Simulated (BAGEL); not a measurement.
# SiH3Br (SMILES [SiH3]Br) at RI-MP2/def2-TZVP (density fitting with cc-pvqz-jkfit)

What is the energy change on altering one bond length of SiH3Br at RI-MP2/def2-TZVP (density fitting with cc-pvqz-jkfit)? 

The calculation is run with BAGEL 1.2.2.

12 further runs of the same task are left out: 6 that didn't finish, 6 set aside as unsound or not needed. Runs told in other sessions of the task aren't counted.

### Step 1. The structure to begin with

SiH3Br has 5 atoms, charge 0, and is taken as a singlet. As SMILES, `[SiH3]Br`. The coordinates come from a PBE0-D4/def2-TZVP relaxation.

Bond lengths: Si1–Br2 2.219 Å, Si1–H3 1.481 Å, Si1–H4 1.481 Å, Si1–H5 1.481 Å. Angles: Br2–Si1–H3 108.4°, Br2–Si1–H4 108.4°, Br2–Si1–H5 108.4°, H3–Si1–H4 110.5°, H3–Si1–H5 110.5°, H4–Si1–H5 110.5°.

### Step 2. A single-point energy at RI-MP2/def2-TZVP (density fitting with cc-pvqz-jkfit)

File job.json:

```json
{ "bagel": [

{
  "title": "molecule",
  "basis": "def2-tzvp.json",
  "df_basis": "cc-pvqz-jkfit",
  "angstrom": true,
  "geometry": [
    { "atom": "Si", "xyz": [      -0.147420,       0.056100,      -0.043220 ] },
    { "atom": "Br", "xyz": [       1.853020,      -0.705130,       0.543250 ] },
    { "atom": "H", "xyz": [      -1.064550,      -0.105170,       1.107850 ] },
    { "atom": "H", "xyz": [      -0.625550,      -0.731350,      -1.202270 ] },
    { "atom": "H", "xyz": [      -0.015510,       1.485560,      -0.405610 ] }
  ]
},

{ "title": "hf" },

{ "title": "mp2", "ncore": 14 }

]}
```

The basis set def2-TZVP is read from a file made from the Basis Set Exchange's data (not shown).

Command:

```bash
$ BAGEL_NUM_THREADS=1 BAGEL job.json > job.out
```

Log:

```text
* using 1 threads per process

  ===============================================================
  ===============================================================

  *** Geometry ***

  { "atom" : "Si", "xyz" : [     -0.278583,      0.106014,     -0.081674 ] },
  { "atom" : "Br", "xyz" : [      3.501700,     -1.332503,      1.026594 ] },
  { "atom" : "H", "xyz" : [     -2.011708,     -0.198742,      2.093533 ] },
  { "atom" : "H", "xyz" : [     -1.182118,     -1.382051,     -2.271961 ] },
  { "atom" : "H", "xyz" : [     -0.029310,      2.807302,     -0.766492 ] },

  Number of auxiliary basis functions:      519

  Since a DF basis is specified, we compute 2- and 3-index integrals:
    o Being stored without compression. Storage requirement is 0.044 GB

  Number of basis functions:      103
  Number of electrons      :       52

    * METHOD: MOLECULE                             0.30

  *** RHF ***

  === Nuclear Repulsion ===
   150.8302341355

      * DIIS with orbital gradients will be used.

  === RHF iteration (def2-tzvp.json) ===
      0      -2863.11426768          0.00703947           0.12
      1      -2863.14504674          0.00240105           0.11
      2      -2863.14818922          0.00103861           0.11
      3      -2863.14874638          0.00012671           0.11
      4      -2863.14875641          0.00003447           0.11
      5      -2863.14875731          0.00000872           0.11
      6      -2863.14875736          0.00000245           0.11
      7      -2863.14875737          0.00000075           0.11
      8      -2863.14875737          0.00000023           0.11
      9      -2863.14875737          0.00000007           0.11
     10      -2863.14875737          0.00000002           0.11
     11      -2863.14875737          0.00000000           0.11
    * SCF iteration converged.

    * Permanent dipole moment:
           (    0.537658,    -0.204598,     0.157630) a.u.

    * METHOD: HF                                   1.64

  *** RHF ***

  === Nuclear Repulsion ===
   150.8302341355

      * DIIS with orbital gradients will be used.

  === RHF iteration (def2-tzvp.json) ===
      0      -2863.14875737          0.00000000           0.11
    * SCF iteration converged.

    * Permanent dipole moment:
           (    0.537658,    -0.204598,     0.157630) a.u.

  === DF-MP2 calculation ===

    * freezing 14 orbitals
    * 3-index integral transformation done
    * assembly done

      MP2 correlation energy:   -0.3955995376      0.06

      MP2 total energy:       -2863.5443569043

    * METHOD: MP2                                  0.30

  ===============================================================
```

Wall time 2.4 s (1 thread of Arm Neoverse V2, shared host); peak memory 0.15 GiB.

### Step 3. The distorted shape at the same level

File mp2.json:

```json
{ "bagel": [

{
  "title": "molecule",
  "basis": "def2-tzvp.json",
  "df_basis": "cc-pvqz-jkfit",
  "angstrom": true,
  "geometry": [
    { "atom": "Si", "xyz": [      -0.003994,       0.292314,       0.304465 ] },
    { "atom": "Br", "xyz": [       1.996446,      -0.468916,       0.890935 ] },
    { "atom": "H", "xyz": [      -0.921124,       0.131044,       1.455535 ] },
    { "atom": "H", "xyz": [      -0.625550,      -0.731350,      -1.202270 ] },
    { "atom": "H", "xyz": [       0.127916,       1.721774,      -0.057925 ] }
  ]
},

{ "title": "hf" },

{ "title": "mp2", "ncore": 14 }

]}
```

The basis set def2-TZVP is read from a file made from the Basis Set Exchange's data (not shown).

Command:

```bash
$ BAGEL_NUM_THREADS=1 BAGEL mp2.json > mp2.out
```

Log:

```text
* using 1 threads per process

  ===============================================================
  ===============================================================

  *** Geometry ***

  { "atom" : "Si", "xyz" : [     -0.007548,      0.552393,      0.575355 ] },
  { "atom" : "Br", "xyz" : [      3.772736,     -0.886123,      1.683623 ] },
  { "atom" : "H", "xyz" : [     -1.740672,      0.247637,      2.750563 ] },
  { "atom" : "H", "xyz" : [     -1.182118,     -1.382051,     -2.271961 ] },
  { "atom" : "H", "xyz" : [      0.241726,      3.253681,     -0.109462 ] },

  Number of auxiliary basis functions:      519

  Since a DF basis is specified, we compute 2- and 3-index integrals:
    o Being stored without compression. Storage requirement is 0.044 GB

  Number of basis functions:      103
  Number of electrons      :       52

    * METHOD: MOLECULE                             0.28

  *** RHF ***

  === Nuclear Repulsion ===
   149.0116036745

      * DIIS with orbital gradients will be used.

  === RHF iteration (def2-tzvp.json) ===
      0      -2863.07124196          0.00677556           0.11
      1      -2863.10192095          0.00244276           0.11
      2      -2863.10530992          0.00104444           0.11
      3      -2863.10591839          0.00012736           0.11
      4      -2863.10592913          0.00003695           0.11
      5      -2863.10593033          0.00001148           0.11
      6      -2863.10593045          0.00000368           0.11
      7      -2863.10593046          0.00000106           0.11
      8      -2863.10593046          0.00000030           0.11
      9      -2863.10593046          0.00000008           0.11
     10      -2863.10593046          0.00000002           0.11
     11      -2863.10593046          0.00000001           0.10
    * SCF iteration converged.

    * Permanent dipole moment:
           (    0.388360,    -0.337390,    -0.085425) a.u.

    * METHOD: HF                                   1.57

  *** RHF ***

  === Nuclear Repulsion ===
   149.0116036745

      * DIIS with orbital gradients will be used.

  === RHF iteration (def2-tzvp.json) ===
      0      -2863.10593046          0.00000000           0.10
    * SCF iteration converged.

    * Permanent dipole moment:
           (    0.388360,    -0.337389,    -0.085425) a.u.

  === DF-MP2 calculation ===

    * freezing 14 orbitals
    * 3-index integral transformation done
    * assembly done

      MP2 correlation energy:   -0.3979618505      0.06

      MP2 total energy:       -2863.5038923144

    * METHOD: MP2                                  0.27

  ===============================================================
```

Run time: 2.3 s. Hardware: 1 thread of Arm Neoverse V2, shared host; peak memory 0.15 GiB.

### Step 4. What came out

At RI-MP2/def2-TZVP (density fitting with cc-pvqz-jkfit), 14 core orbitals frozen:

| quantity | value |
| --- | --- |
| first shape: total energy | -2863.54436 Eh |
| first shape: correlation energy (14 core orbitals frozen) | -395.6 mEh |
| distorted shape: total energy | -2863.50389 Eh |
| distorted shape: correlation energy (14 core orbitals frozen) | -398.0 mEh |
| energy change with the Si1–H4 bond stretched from 1.481 to 1.925 Å | 1.101 eV |

In words: With the Si1–H4 bond stretched from 1.481 to 1.925 Å the energy rises by 1.10 eV (106 kJ/mol). The first shape isn't relaxed at this level, so the change isn't measured from a minimum.
